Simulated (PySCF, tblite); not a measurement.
**C6H8FGaS: geometry, infrared bands and NMR shifts**

Aim: predict the infrared bands and NMR shifts of C6H8FGaS (`CCc1s[c]([GaH2])cc1F`).

Programs: tblite 0.8.0 and PySCF 2.14.0, with density-fitted response routines of our own. Each step states its level of theory. These are calculated values for one molecule in the gas phase, unless marked as measured. Atoms are numbered from 0 throughout.

## (1) The molecule as given

17 atoms, charge 0, multiplicity 1; geometry from: force field or distance geometry start.

Bonds of the start (Å): C0–C1 1.52, C1–C2 1.52, C2–S3 1.83, S3–C4 1.76, C4–Ga5 2.17, C4–C6 1.35, C6–C7 1.35, C7–F8 1.37, C7–C2 1.37, C0–H9 1.12, C0–H10 1.10, C0–H11 1.12, C1–H12 1.09, C1–H13 1.10, Ga5–H14 1.57, Ga5–H15 1.70, C6–H16 1.11.

## (2) Relaxing the molecule with GFN2-xTB

What the job is given:

```
{"job": {"kind": "relax", "xc": "GFN2-xTB", "basis": "xTB"}, "charge": 0, "multiplicity": 1}
C     -2.527900     1.259300     0.040600
C     -2.059200    -0.037300    -0.611100
C     -0.609500    -0.269200    -0.230400
S      0.832500     0.001200    -1.320500
C      1.851800    -0.522300     0.021600
Ga     4.013600    -0.667300     0.013000
C      1.137100    -0.840100     1.124300
C     -0.202500    -0.700800     1.000800
F     -1.081800    -0.987100     2.011100
H     -1.591000     1.824100     0.275700
H     -3.036100     1.037000     0.987400
H     -3.158200     1.839400    -0.678500
H     -2.153500     0.023400    -1.692000
H     -2.665000    -0.877100    -0.227200
H      4.673700     0.376700    -0.964200
H      4.940900    -0.264000     1.374600
H      1.628300    -1.184000     2.058100
```

Command:

```console
> OMP_NUM_THREADS=1 python probes_run.py task.json out
```

The driver reads the jobs from task.json and runs them one after another.

What it wrote:

```text
step      E/eV     max force
  0    -707.76674    3.236
  1    -708.05615    1.593
  2    -708.22636    1.417
  3    -708.39067    1.210
  4    -708.47842    1.236
  5    -708.61182    0.728
  6    -708.67871    0.658
  7    -708.72664    0.460
  8    -708.74340    0.303
  9    -708.75462    0.247
 10    -708.76423    0.338
 11    -708.77388    0.266
 12    -708.78151    0.209
 13    -708.78855    0.183
 14    -708.79632    0.257
 15    -708.80444    0.231
 16    -708.81088    0.206
 17    -708.81553    0.190
 18    -708.81926    0.143
 19    -708.82256    0.144
 20    -708.82530    0.135
 21    -708.82744    0.116
 22    -708.82944    0.112
 23    -708.83178    0.124
 24    -708.83445    0.145
 25    -708.83723    0.150
 26    -708.84016    0.123
 27    -708.84339    0.143
 28    -708.84704    0.169
 29    -708.85077    0.149
 30    -708.85384    0.117
 31    -708.85628    0.119
 32    -708.85872    0.112
 33    -708.86128    0.152
 34    -708.86415    0.190
 35    -708.86777    0.169
 36    -708.87195    0.172
 37    -708.87589    0.132
 38    -708.87798    0.258
 39    -708.88192    0.159
 40    -708.88513    0.129
 41    -708.89086    0.126
 42    -708.89370    0.108
 43    -708.89554    0.101
 44    -708.89700    0.097
 45    -708.89821    0.081
 46    -708.89886    0.051
 47    -708.89926    0.039
 48    -708.89956    0.046
 49    -708.89993    0.043
 50    -708.90021    0.045
 51    -708.90042    0.032
 52    -708.90058    0.030
 53    -708.90073    0.028
 54    -708.90085    0.031
 55    -708.90095    0.026
 56    -708.90104    0.021
 57    -708.90112    0.018
 58    -708.90118    0.019
 59    -708.90122    0.019
 60    -708.90125    0.014
 61    -708.90128    0.013
 62    -708.90132    0.016
 63    -708.90136    0.020
 64    -708.90141    0.018
 65    -708.90150    0.022
 66    -708.90163    0.029
 67    -708.90181    0.036
 68    -708.90205    0.045
 69    -708.90231    0.048
 70    -708.90259    0.046
 71    -708.90281    0.040
 72    -708.90297    0.026
 73    -708.90308    0.026
 74    -708.90316    0.025
 75    -708.90324    0.030
 76    -708.90333    0.024
 77    -708.90341    0.024
 78    -708.90348    0.020
 79    -708.90353    0.016
 80    -708.90356    0.014
 81    -708.90360    0.015
 82    -708.90364    0.019
 83    -708.90371    0.022
 84    -708.90379    0.022
 85    -708.90390    0.023
 86    -708.90403    0.026
 87    -708.90419    0.036
 88    -708.90435    0.033
 89    -708.90448    0.026
 90    -708.90459    0.029
 91    -708.90469    0.028
 92    -708.90485    0.038
 93    -708.90504    0.038
 94    -708.90521    0.029
 95    -708.90531    0.027
 96    -708.90539    0.021
 97    -708.90546    0.029
 98    -708.90554    0.030
 99    -708.90562    0.028
100    -708.90570    0.025
101    -708.90576    0.018
102    -708.90585    0.022
103    -708.90594    0.023
104    -708.90601    0.025
105    -708.90607    0.028
106    -708.90615    0.030
107    -708.90627    0.029
108    -708.90639    0.026
109    -708.90650    0.025
110    -708.90659    0.027
111    -708.90672    0.027
112    -708.90695    0.042
113    -708.90734    0.056
114    -708.90790    0.070
115    -708.90781    0.083
116    -708.90887    0.043
117    -708.90912    0.036
118    -708.90942    0.043
119    -708.90953    0.029
120    -708.90965    0.022
121    -708.90973    0.018
122    -708.90975    0.014
123    -708.90980    0.012
124    -708.90984    0.014
125    -708.90988    0.015
126    -708.90991    0.013
127    -708.90994    0.012
128    -708.90997    0.016
129    -708.91001    0.018
130    -708.91007    0.018
131    -708.91017    0.023
132    -708.91033    0.030
133    -708.91058    0.036
134    -708.91093    0.047
135    -708.91138    0.054
136    -708.91184    0.057
137    -708.91209    0.071
138    -708.91243    0.064
139    -708.91290    0.042
140    -708.91326    0.032
141    -708.91392    0.040
142    -708.91408    0.024
143    -708.91421    0.022
144    -708.91424    0.012
145    -708.91427    0.008
```

The steps of the relaxation: (not every step is listed)

```tsv
step	energy from step 0 (eV)	largest force (eV/Å)
0	0.0000	3.2358
1	-0.2894	1.5930
2	-0.4596	1.4175
3	-0.6239	1.2097
4	-0.7117	1.2358
5	-0.8451	0.7283
6	-0.9120	0.6579
7	-0.9599	0.4599
8	-0.9767	0.3025
21	-1.0607	0.1160
34	-1.0974	0.1898
47	-1.1325	0.0389
60	-1.1345	0.0138
73	-1.1363	0.0260
86	-1.1373	0.0257
99	-1.1389	0.0280
112	-1.1402	0.0417
125	-1.1431	0.0149
138	-1.1457	0.0643
140	-1.1465	0.0321
141	-1.1472	0.0402
142	-1.1473	0.0239
143	-1.1475	0.0221
144	-1.1475	0.0120
145	-1.1475	0.0081
```

Distances of close pairs at the start and the end, largest changes first:

```tsv
bond	before (Å)	after (Å)	change (Å)
C4–Ga5	2.167	1.985	-0.182
Ga5–H15	1.696	1.568	-0.128
C2–S3	1.828	1.728	-0.099
C6–C7	1.352	1.410	+0.057
C0–H11	1.118	1.087	-0.032
C0–H9	1.119	1.088	-0.031
C6–H16	1.110	1.078	-0.031
C1–C2	1.517	1.490	-0.027
```

The end geometry stands in the next job.

## (3) Infrared spectrum with GFN2-xTB

What the job is given:

```
{"job": {"kind": "ir", "xc": "GFN2-xTB", "basis": "xTB"}, "charge": 0, "multiplicity": 1}
C     -2.349989     1.441489    -0.272215
C     -1.986425    -0.030528    -0.472130
C     -0.608475    -0.319300     0.015615
S      0.798170     0.318997    -0.759721
C      1.875568    -0.423447     0.393796
Ga     3.804881    -0.078794     0.080787
C      1.159551    -1.124149     1.325624
C     -0.230505    -1.054090     1.101585
F     -1.120789    -1.675514     1.899553
H     -1.656301     2.077742    -0.817005
H     -2.306164     1.704030     0.782166
H     -3.356699     1.630792    -0.635248
H     -2.056266    -0.277240    -1.534484
H     -2.686121    -0.664752     0.076032
H      4.180711     0.786852    -1.169839
H      4.928657    -0.631227     1.024968
H      1.603200    -1.668830     2.143885
```

What it wrote:

```text
mode    cm-1     km/mol
  1      28.3      0.02
  2      44.2      0.48
  3      56.5      0.09
  4     108.8      0.03
  5     139.3      1.19
  6     183.9      1.33
  7     220.0      5.10
  8     243.8     16.31
  9     262.6      1.81
 10     337.3      4.58
 11     375.1     58.67
 12     406.7     58.68
 13     428.0    170.18
 14     487.5     18.07
 15     507.1      8.12
 16     584.3      2.84
 17     647.1     29.96
 18     676.3    389.28
 19     695.2     21.95
 20     802.9      8.75
 21     809.7      3.48
 22     857.6     27.53
 23     944.6     49.68
 24    1007.9     11.78
 25    1080.7      6.08
 26    1109.1     30.81
 27    1119.7      4.22
 28    1175.2      1.41
 29    1242.5      5.48
 30    1315.6      1.61
 31    1362.5    117.87
 32    1408.1      3.69
 33    1441.8     17.64
 34    1463.7      3.29
 35    1494.5      5.98
 36    1498.9      3.01
 37    1580.0     64.62
 38    1616.1    251.91
 39    1664.2    675.03
 40    2965.5     19.07
 41    2987.8     11.19
 42    3039.8     30.83
 43    3042.2     26.42
 44    3046.3     31.37
 45    3092.2      5.77
```

Which atoms move in the most intense modes:

```tsv
cm⁻¹	km/mol	atoms
375	58.7	H15 29 %, H14 26 %
407	58.7	H15 22 %, H14 20 %, S3 13 %
428	170.2	H14 34 %, H15 33 %, C4 13 %
676	389.3	H14 48 %, H15 43 %
1362	117.9	C7 57 %, C6 21 %, C4 11 %
1580	64.6	C2 41 %, C7 40 %
1616	251.9	H15 55 %, H14 42 %
1664	675.0	H14 56 %, H15 42 %
```

## (4) NMR shieldings: PBE0/pcSseg-1

Settings changed since step 3:

```diff
@@ -1,2 +1,2 @@
-{"job": {"kind": "ir", "xc": "GFN2-xTB", "basis": "xTB"}, "charge": 0, "multiplicity": 1}
+{"job": {"kind": "nmr", "xc": "PBE0", "basis": "pcSseg-1"}, "charge": 0, "multiplicity": 1}
 C     -2.349989     1.441489    -0.272215
```

Level: GIAO PBE0/pcSseg-1 NMR shielding, non-relativistic, gas phase.

What it wrote:

```text
coarse grid: 69888 points
cycle   1  E = -2655.1819958313  dE =  7.917e-01  |g| = 1.058e+00  |ddm| = 4.204e+00
cycle   2  E = -2655.1159574769  dE =  6.604e-02  |g| = 1.252e+00  |ddm| = 1.362e+00
cycle   3  E = -2655.2907759566  dE = -1.748e-01  |g| = 9.620e-02  |ddm| = 8.491e-01
cycle   4  E = -2655.2916811320  dE = -9.052e-04  |g| = 5.990e-02  |ddm| = 1.488e-01
cycle   5  E = -2655.2925347883  dE = -8.537e-04  |g| = 1.352e-02  |ddm| = 7.428e-02
cycle   6  E = -2655.2925749331  dE = -4.014e-05  |g| = 5.830e-03  |ddm| = 1.737e-02
cycle   7  E = -2655.2925825220  dE = -7.589e-06  |g| = 1.043e-03  |ddm| = 6.133e-03
final grid: 146864 points
cycle   8  E = -2655.2926434640  dE =  6.017e-07  |g| = 1.833e-03  |ddm| = 3.405e-03
cycle   9  E = -2655.2926408413  dE =  2.623e-06  |g| = 3.600e-03  |ddm| = 5.963e-03
cycle  10  E = -2655.2926443695  dE = -3.528e-06  |g| = 2.222e-04  |ddm| = 3.959e-03
cycle  11  E = -2655.2926443821  dE = -1.253e-08  |g| = 4.682e-05  |ddm| = 2.592e-04
cycle  12  E = -2655.2926443826  dE = -5.921e-10  |g| = 9.885e-06  |ddm| = 6.245e-05
converged SCF energy = -2655.2926443826

GIAO shielding tensors (ppm)
atom      isotropic    diamagn.    paramagn.     s11        s22        s33       span
  0 C      164.953     246.342     -81.389    148.889    160.532    185.439     36.549
  1 C      163.391     244.032     -80.641    146.026    170.455    173.693     27.666
  2 C       38.368     268.932    -230.564    -16.529     -0.351    131.986    148.515
  3 S      261.055    1060.003    -798.948    102.703    290.142    390.320    287.617
  4 C       34.203     265.401    -231.198    -57.799     -4.181    164.588    222.386
  5 Ga    1236.758    2635.584   -1398.826   1057.831   1247.944   1404.498    346.667
  6 C       54.666     256.438    -201.771    -17.993     40.716    141.276    159.268
  7 C       22.707     249.925    -227.217    -35.745     42.579     61.288     97.032
  8 F      317.558     475.491    -157.933    216.599    316.430    419.644    203.045
  9 H       30.417      30.122       0.294     25.054     30.928     35.269     10.215
 10 H       30.462      29.666       0.796     26.500     29.175     35.711      9.211
 11 H       30.301      27.257       3.044     25.687     26.941     38.276     12.590
 12 H       29.005      29.824      -0.819     24.177     27.648     35.190     11.014
 13 H       28.553      30.220      -1.668     23.127     28.630     33.901     10.774
 14 H       25.408      26.966      -1.559     20.030     21.636     34.557     14.527
 15 H       25.212      26.553      -1.341     20.225     20.298     35.112     14.888
 16 H       24.233      31.237      -7.003     20.411     24.909     27.380      6.968
```

It took 95 s on 1 thread of Arm Neoverse N1, shared host; peak memory 1 GiB.

Shifts follow as δ = σ(reference) − σ, with reference shieldings (ppm) from runs at the same level and on the same kind of geometry: ¹H TMS 31.72, ¹³C TMS 186.9, ¹⁹F CFCl3 170.9, ³³S CS2 504. The references are single molecules in the gas phase, so shifts against H2O, NH3, PH3, H3PO4 or CFCl3 are not on the usual liquid scales and can be off by tens of ppm. Atoms listed in one row are averaged.

```tsv
atoms	environment	σ (ppm)	δ (ppm)
C7	aromatic carbon bearing fluorine	22.7	164.2
C4	substituted aromatic carbon next to the ring sulfur	34.2	152.7
C2	substituted aromatic carbon next to the ring sulfur	38.4	148.6
C6	aromatic CH	54.7	132.3
C1	sp3 CH2 on an aromatic ring	163.4	23.5
C0	methyl carbon	165.0	22.0
H16	hydrogen on an aromatic CH	24.23	7.48
H14, H15	hydrogen on a Ga bonded to C	25.31	6.41
H12, H13	hydrogen on an sp3 CH2 on an aromatic ring	28.78	2.94
H9, H10, H11	hydrogen on a methyl carbon	30.39	1.32
S3	aromatic ring sulfur	261	243
Ga5	Ga bonded to C, 2 H	1237	–
F8	aryl fluorine	317.6	-146.6
```

Charges from the same density, by scheme (e):

```tsv
atoms	Mulliken	IAO	Hirshfeld	ESP fit
C0	-0.27	-0.41	-0.12	-0.14
C1	-0.11	-0.26	-0.07	0.31
C2	-0.55	-0.18	-0.03	-0.28
S3	0.33	0.34	0.10	0.01
C4	-0.67	-0.42	-0.17	-0.27
Ga5	0.63	0.51	0.40	0.72
C6	-0.03	-0.19	-0.09	-0.30
C7	0.41	0.25	0.06	0.33
F8	-0.28	-0.27	-0.08	-0.17
```

Mayer bond orders: C0–C1 1.04, C1–C2 1.02, C2–S3 1.15, S3–C4 1.13, C4–Ga5 0.73, C4–C6 1.53, C6–C7 1.31, C7–F8 0.95, C7–C2 1.50.

Ring of atoms C2, S3, C4, C6, C7: NICS(0) -13.2, NICS(1) -10.8, NICS(1)zz -23.7 ppm (means of both faces).

## (5) Summary of results

| quantity | value |
| --- | --- |
| strongest single infrared mode (GFN2-xTB) | 1664 cm⁻¹, 675 km/mol |
| zero-point energy (GFN2-xTB) | 70.9 kcal/mol |
| ¹³C shifts against TMS (PBE0/pcSseg-1) | 164.2, 152.7, 148.6, 132.3, 23.5, 22.0 ppm |
| ¹H shifts against TMS (PBE0/pcSseg-1, means over atoms taken as alike) | 7.48, 6.41, 2.94, 1.32 ppm |
| ³³S shifts against CS2 (PBE0/pcSseg-1) | 243 ppm |
| ¹⁹F shifts against CFCl3 (PBE0/pcSseg-1) | -146.6 ppm |
| shieldings of Ga (PBE0/pcSseg-1) | Ga5 1236.8 ppm |

What this shows: Over 145 steps the energy fell by 1.148 eV; of the close pairs, C4–Ga5 changed most, 2.167 to 1.985 Å. No mode is imaginary among the 45: a minimum at this level. The strongest single mode, at 1664 cm⁻¹, moves mainly H14 and H15. GFN2-xTB is a fitted tight-binding method: band positions and strengths are rough. Its intensities can rank the bands wrongly. At PBE0/pcSseg-1: Shielding is most anisotropic at Ga5 (span 347 ppm, paramagnetic term -1399 ppm). NICS(1)zz of -24 ppm above the planar ring from C2 marks a diatropic (aromatic) ring current. Spin-orbit coupling is left out, which matters for shieldings and couplings at and beside the heavy atoms.
